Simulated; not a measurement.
**SeO2 (selenium dioxide) at 6 levels**

Wanted: a comparison of 6 runs (B2PLYP/STO-3G, BLYP/STO-3G, HSE06/STO-3G, PBE0/STO-3G, UPBE/STO-3G, r2SCAN0/STO-3G) of SeO2 (selenium dioxide). 

The results are computed with an electronic-structure code.

61 further runs of the same task are left out: 23 that didn't finish, 38 set aside as unsound or not needed.

## 1. Starting point

The species is SeO2 (3 atoms), meant as a singlet with charge 0. SMILES: `O=[Se]=O`. The Se2–O1 distance was set to 3.919 Å, away from the relaxed value. At this shape a bond of the SMILES string is far longer than usual.

Bond lengths: Se2–O3 1.568 Å.

## 2. A single-point energy at B2PLYP/STO-3G (run 1)

The input, input.yaml:

```yaml
crystal:
  periodic: [false, false, false]
  atoms:
    - symbol: O
      position_ang: [1.930740, -2.969507, 0.660264]
    - symbol: Se
      position_ang: [-0.535420, -0.070350, -0.271180]
    - symbol: O
      position_ang: [0.084370, 1.300380, 0.169780]
basis:
  gaussian:
    orbitals: STO-3G
hamiltonian:
  xc: {name: B2PLYP}
correlation:
  frozen_orbitals: {O: 1, Se: 9}
accuracy: high
```

Started as:

```sh
$ dft run input.yaml --threads 1 --pin off --max-ram 2610MiB --events-out events.jsonl --progress --plain --runs-dir runs
```

The program printed:

```text
Warning: RAYON_NUM_THREADS=1 ignored (pool sized by the plan → 1); use --threads N
Functional definition: B2PLYP
  name "B2PLYP"
  parameter a = 0.53
  parameter c = 0.27
  exchange = (1 - a)*b88_x + a*exact_x
  correlation = (1 - c)*lyp_c + c*(mp2_os + mp2_ss)
375 factors; integrals over basis functions are off by at most 4.3e-8 eV
mean field evaluation 1: about -68590.0293 eV, gradient 1.1e1 eV
mean field evaluation 2: about -68590.0390 eV, gradient 1.1e1 eV
mean field evaluation 4: about -68520.7618 eV, gradient 1.2e2 eV
mean field evaluation 8: about -68635.8304 eV, gradient 1.4e0 eV
mean field evaluation 16: about -68635.8362 eV, gradient 3.8e-4 eV
mean field evaluation 32: about -68635.8362 eV, gradient 4.8e-3 eV
mean field evaluation 64: about -68635.8178 eV, gradient 4.5e-2 eV
mean field evaluation 96: about -68634.7448 eV, gradient 1.6e1 eV
mean field evaluation 128: about -68635.8303 eV, gradient 6.8e-2 eV
mean field evaluation 160: about -68635.8307 eV, gradient 1.3e-4 eV
mean field evaluation 192: about -68635.8285 eV, gradient 1.3e-5 eV
mean field -68635.83624141 eV, -2522.3204588311 hartree, gradient 1.3e-8 eV, S^2 0.000000; 6 other end points of the search recorded, 0 dependent functions left out; unrestricted orbitals would lower it
11 core orbitals not correlated: weight in the atoms' cores, before any rotation towards them, 1.000 or more for the frozen orbitals, at most 0.000 for the correlated occupied ones
reference -68635.83625705 eV, -2522.3204594057 hartree; 14, 14 occupied and 3, 3 virtual orbitals, 375 factors
second order -4.32022857 eV of doubles, -0.00000000 eV of singles
Total energy: -68637.00271876 eV, -2522.3633260830 hartree
```

Run time: 35 s. Hardware: 1 thread of Arm Neoverse V1, shared host; peak memory 0.11 GiB.

## 3. A single-point energy at BLYP/STO-3G (run 2)

The input, run.yaml:

```yaml
basis:
  gaussian: {orbitals: STO-3G}
crystal:
  periodic: [false, false, false]
  atoms:
    - {symbol: O, position_ang: [1.930740, -2.969507, 0.660264]}
    - {symbol: Se, position_ang: [-0.535420, -0.070350, -0.271180]}
    - {symbol: O, position_ang: [0.084370, 1.300380, 0.169780]}
hamiltonian: {xc: {name: BLYP}}
accuracy: high
```

Started as:

```sh
$ dft run run.yaml --threads 1 --pin off --max-ram 2610MiB --events-out events.jsonl --progress --plain --runs-dir runs
```

The program printed, cut to the lines that bear on the results:

```text
Warning: RAYON_NUM_THREADS=1 ignored (pool sized by the plan → 1); use --threads N
Functional definition: BLYP
  name "BLYP"
[...]
375 factors; integrals over basis functions are off by at most 4.3e-8 eV
[...]
mean field -68647.32628353 eV, -2522.7427100908 hartree, gradient 3.5e-8 eV, S^2 0.000000; 8 other end points of the search recorded, 0 dependent functions left out
reference -68647.32631705 eV, -2522.7427113226 hartree; 25, 25 occupied and 3, 3 virtual orbitals, 375 factors
Total energy: -68647.32631705 eV, -2522.7427113226 hartree
```

Wall time 9.3 s (1 thread of Arm Neoverse V1, shared host); peak memory 0.093 GiB.

Runs 3 to 5 aren't shown in full; the table further down has their settings and results.

## 4. A single-point energy at r2SCAN0/STO-3G (run 6)

The input, job.yaml:

```yaml
crystal:
  periodic: [false, false, false]
  atoms:
    - {symbol: O, position_ang: [1.930740, -2.969507, 0.660264]}
    - {symbol: Se, position_ang: [-0.535420, -0.070350, -0.271180]}
    - {symbol: O, position_ang: [0.084370, 1.300380, 0.169780]}
basis:
  gaussian: {orbitals: STO-3G}
hamiltonian: {xc: {name: r2SCAN0}}
accuracy: high
```

Started as:

```sh
$ dft run job.yaml --threads 1 --pin off --max-ram 2610MiB --events-out events.jsonl --progress --plain --runs-dir runs
```

The program printed:

```text
Warning: RAYON_NUM_THREADS=1 ignored (pool sized by the plan → 1); use --threads N
Functional definition: r2SCAN0
  name "r2SCAN0"
  parameter a = 0.25
  parameter k0 = 0.174
  parameter k1 = 0.065
  parameter a1 = 4.9479
  exchange = (1 - a)*r2scan_x(k0 = k0, k1 = k1, a1 = a1) + a*exact_x
  correlation = r2scan_c
375 factors; integrals over basis functions are off by at most 4.3e-8 eV
mean field evaluation 1: about -68607.2620 eV, gradient 1.2e1 eV
mean field evaluation 2: about -68420.4681 eV, gradient 7.7e0 eV
mean field evaluation 4: about -68525.7037 eV, gradient 1.2e2 eV
mean field evaluation 8: about -68650.6302 eV, gradient 1.6e1 eV
mean field evaluation 16: about -68652.2391 eV, gradient 7.5e-3 eV
mean field evaluation 32: about -68652.2251 eV, gradient 8.8e-2 eV
mean field -68652.23956483 eV, -2522.9232698482 hartree, gradient 6.9e-9 eV, S^2 0.000000; 4 other end points of the search recorded, 0 dependent functions left out
reference -68652.23956500 eV, -2522.9232698544 hartree; 25, 25 occupied and 3, 3 virtual orbitals, 375 factors
Total energy: -68652.23956500 eV, -2522.9232698544 hartree
```

It took 20 s on 1 thread of Arm Neoverse V1, shared host; peak memory 0.13 GiB.

## 5. Overview of the runs

| run | level | frozen core orbitals | energy (Eh) | wall time |
| --- | --- | --- | --- | --- |
| 1 | B2PLYP/STO-3G | 11 | -2522.363326 | 35 s |
| 2 | BLYP/STO-3G | – | -2522.742711 | 9.3 s |
| 3 | HSE06/STO-3G | – | -2522.482252 | 17 s |
| 4 | PBE0/STO-3G | – | -2522.488164 | 6.3 s |
| 5 | UPBE/STO-3G | – | -2522.434732 | 39 s |
| 6 | r2SCAN0/STO-3G | – | -2522.923270 | 20 s |

## 6. Outcome

```
           quantity           value
run 6: total energy  -2522.92327 Eh
```

What this shows: Totals of different functionals can't be ranked against each other. In run 1 the log says that unrestricted orbitals would lower the reference, so the values rest on an unstable closed-shell determinant (other closed-shell runs at this shape may share the fault). In runs 1, 2, 3, 4, 5, 6 the basis is minimal, so the values are rough. In runs 1, 2, 3, 4, 6 a closed-shell determinant meets a far-stretched bond, which it describes badly. Spin contamination of the reference: run 5 ⟨S²⟩ = 2.00. Where it is this large, the reference is a mixture of spin states, and values that rest on it are in doubt. All runs together took 2.1 min, the longest 39 s.
